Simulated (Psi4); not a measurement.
# HF/def2-SVPD (core potential) run of C2H3In (SMILES C#[C][InH2])

Aim: the vertical singlet–triplet gap of C2H3In at HF/def2-SVPD (core potential), from 2 runs. 

The calculation is run with Psi4 1.11.

2 further runs of the same task are left out: 2 set aside as unsound or not needed.

### 1 The structure to begin with

The species is C2H3In (6 atoms), meant as a singlet with charge 0. As SMILES, `C#[C][InH2]`. The coordinates come from a PBE0-D4/def2-TZVP relaxation.

Bond lengths: C1–C2 1.210 Å, C2–In3 2.097 Å, C1–H4 1.067 Å, In3–H5 1.713 Å, In3–H6 1.713 Å. Angles: C1–C2–In3 180.0°, C2–C1–H4 180.0°, C2–In3–H5 117.0°, C2–In3–H6 117.0°, H5–In3–H6 126.0°.

### 2 Energy and forces at HF/def2-SVPD (core potential)

input.dat

```
memory 1600 MB

molecule {
  0 1
  C     -0.186600    -1.928000     0.015100
  C     -0.070400    -0.723400     0.005900
  In     0.131900     1.363900    -0.010600
  H     -0.289000    -2.989600     0.023300
  H      0.673500     2.081500    -1.468800
  H     -0.259400     2.195500     1.435000
  symmetry c1
}

set puream true
set e_convergence 1e-09
set d_convergence 1e-08
set scf_type pk

result, w = gradient("hf/def2-SVPD", return_wfn=True)
print_variables()
```

On the command line:

```console
$ psi4 -i input.dat -o output.dat -n 1
```

output.dat:

```text
[...]
    !!!  WARNING: ECP capability is in beta. Please check occupations closely.  !!!
[...]
  Running in c1 symmetry.
[...]
  Nuclear repulsion =   91.358346393140707
[...]
  Multiplicity = 1
[...]
  Nalpha       = 18
  Nbeta        = 18
[...]
    Number of basis functions: 96
[...]
   @RHF iter   1:  -266.42670003065911   -1.57735e+00   4.63316e-03 DIIS/ADIIS
[...]
   @RHF iter  11:  -266.53847451909007   -6.66773e-11   9.57335e-09 DIIS
[...]
    Orbital Energies [Eh]
    ---------------------
    Doubly Occupied:
       1A    -11.234170     2A    -11.216908     3A     -5.398252
       4A     -3.659637     5A     -3.651088     6A     -3.649728
       7A     -1.050824     8A     -1.041406     9A     -1.040942
      10A     -1.038681    11A     -1.036126    12A     -0.991854
      13A     -0.719879    14A     -0.596200    15A     -0.461011
      16A     -0.429393    17A     -0.395169    18A     -0.384315
[...]
  @RHF Final Energy:  -266.53847451909007
   => Energetics <=
    Nuclear Repulsion Energy =             91.3583463931407067
    One-Electron Energy =                -619.8024777872561799
    Two-Electron Energy =                 261.9056568750254428
    Total Energy =                       -266.5384745190900730
[...]
 Multipole Moments:
 ------------------------------------------------------------------------------------
     Multipole            Electronic (a.u.)      Nuclear  (a.u.)        Total (a.u.)
 ------------------------------------------------------------------------------------
 L = 1.  Multiply by 2.5417464519 to convert [e a0] to [Debye]
 Dipole X            :          3.2989309           -3.2900290            0.0089019
 Dipole Y            :         34.0855084          -33.9949526            0.0905558
 Dipole Z            :         -0.2662634            0.2657071           -0.0005563
 Magnitude           :                                                    0.0909940
[...]
  -Total Gradient:
     Atom            X                  Y                   Z
    ------   -----------------  -----------------  -----------------
       1       -0.001440946958    -0.014953262015     0.000106079646
       2        0.002734343776     0.028344592530    -0.000218207897
       3       -0.000732106876    -0.007537282668     0.000074802951
       4       -0.000057158848    -0.000618753894     0.000007085491
       5       -0.001277024905    -0.002493596152     0.003205133483
       6        0.000772893811    -0.002741697801    -0.003174893674
[...]
```

Wall time 11 s (1 thread of Intel Xeon Platinum 8259CL at 2.50GHz (Skylake/Cascade Lake), shared host); peak memory 0.35 GiB.

### 3 The triplet: a single-point energy at UHF/def2-SVPD (core potential)

c2h3in.in

```
memory 1600 MB

molecule {
  0 3
  C     -0.35262289    -3.64339197     0.02853486
  C     -0.13303672    -1.36702788     0.01114938
  In     0.24925488     2.57739746    -0.02003110
  H     -0.54613085    -5.64952522     0.04403062
  H      1.27273054     3.93346493    -2.77562973
  H     -0.49019496     4.14889371     2.71175699
  units bohr
  symmetry c1
  no_reorient
  no_com
}

set {
  basis         def2-SVPD
  reference     uhf
  puream        true
  e_convergence 1e-09
  d_convergence 1e-08
  scf_type      pk
  maxiter       200
}

energy('scf')
```

On the command line:

```console
$ psi4 -n 1 c2h3in.in c2h3in.out
```

c2h3in.out:

```text
[...]
    !!!  WARNING: ECP capability is in beta. Please check occupations closely.  !!!
[...]
  Running in c1 symmetry.
[...]
  Nuclear repulsion =   91.358346432264852
[...]
  Multiplicity = 3
[...]
  Nalpha       = 19
  Nbeta        = 17
[...]
    Number of basis functions: 96
[...]
   @UHF iter   1:  -266.16343742229969   -1.31344e+00   5.21476e-03 ADIIS/DIIS
[...]
   @UHF iter  26:  -266.35829232053300    7.38964e-12   8.38277e-09 DIIS
[...]
   @S^2 Observed:                2.208800562E+00
[...]
    Orbital Energies [Eh]
    ---------------------
    Alpha Occupied:
       1A    -11.235226     2A    -11.213212     3A     -5.409899
       4A     -3.671141     5A     -3.662499     6A     -3.661510
       7A     -1.066434     8A     -1.061237     9A     -1.049707
      10A     -1.048951    11A     -1.041730    12A     -0.998797
      13A     -0.720474    14A     -0.666298    15A     -0.565815
      16A     -0.492380    17A     -0.408192    18A     -0.401092
      19A     -0.203359
    Alpha Virtual:
      20A      0.042980    21A      0.060399    22A      0.086551
      23A      0.105999    24A      0.109915    25A      0.117020
[...]
  @UHF Final Energy:  -266.35829232053300
   => Energetics <=
    Nuclear Repulsion Energy =             91.3583464322648524
    One-Electron Energy =                -619.2960809836902172
    Two-Electron Energy =                 261.5794422308923686
    Total Energy =                       -266.3582923205329962
  UHF NO Occupations:
  HONO-2 :   17  A 1.9615474
  HONO-1 :   18  A 1.0000000
[...]
 Multipole Moments:
 ------------------------------------------------------------------------------------
     Multipole            Electronic (a.u.)      Nuclear  (a.u.)        Total (a.u.)
 ------------------------------------------------------------------------------------
 L = 1.  Multiply by 2.5417464519 to convert [e a0] to [Debye]
 Dipole X            :         -2.5078770            2.5567996            0.0489225
 Dipole Y            :        -25.9748902           26.4956610            0.5207707
 Dipole Z            :          0.2033580           -0.2023898            0.0009683
 Magnitude           :                                                    0.5230645
[...]
```

Run time: 6 s. Hardware: 1 thread of Intel Xeon Platinum 8259CL at 2.50GHz (Skylake/Cascade Lake), shared host; peak memory 0.35 GiB.

### 4 Outcome

At HF/def2-SVPD (core potential):

```
                                        quantity          value
                           singlet: total energy  -266.53847 Eh
                          singlet: dipole moment         0.23 D
                            singlet: HOMO energy      -10.46 eV
                            singlet: LUMO energy        0.60 eV
                          singlet: HOMO–LUMO gap       11.06 eV
               singlet: largest force on an atom     1.464 eV/Å
                           triplet: total energy  -266.35829 Eh
                          triplet: dipole moment         1.33 D
     triplet: HOMO energy (highest over α and β)       -5.53 eV
      triplet: LUMO energy (lowest over α and β)       -3.49 eV
                                   triplet: ⟨S²⟩          2.209
vertical energy of the triplet above the singlet       4.903 eV
```

At this shape the triplet lies 4.90 eV (473 kJ/mol) above the singlet. The largest force (singlet) is 1.46 eV/Å: the shape isn't a stationary point for this species at this level. ⟨S²⟩ (triplet) is 2.21 where a pure triplet has 2.00: the reference is spin-contaminated.
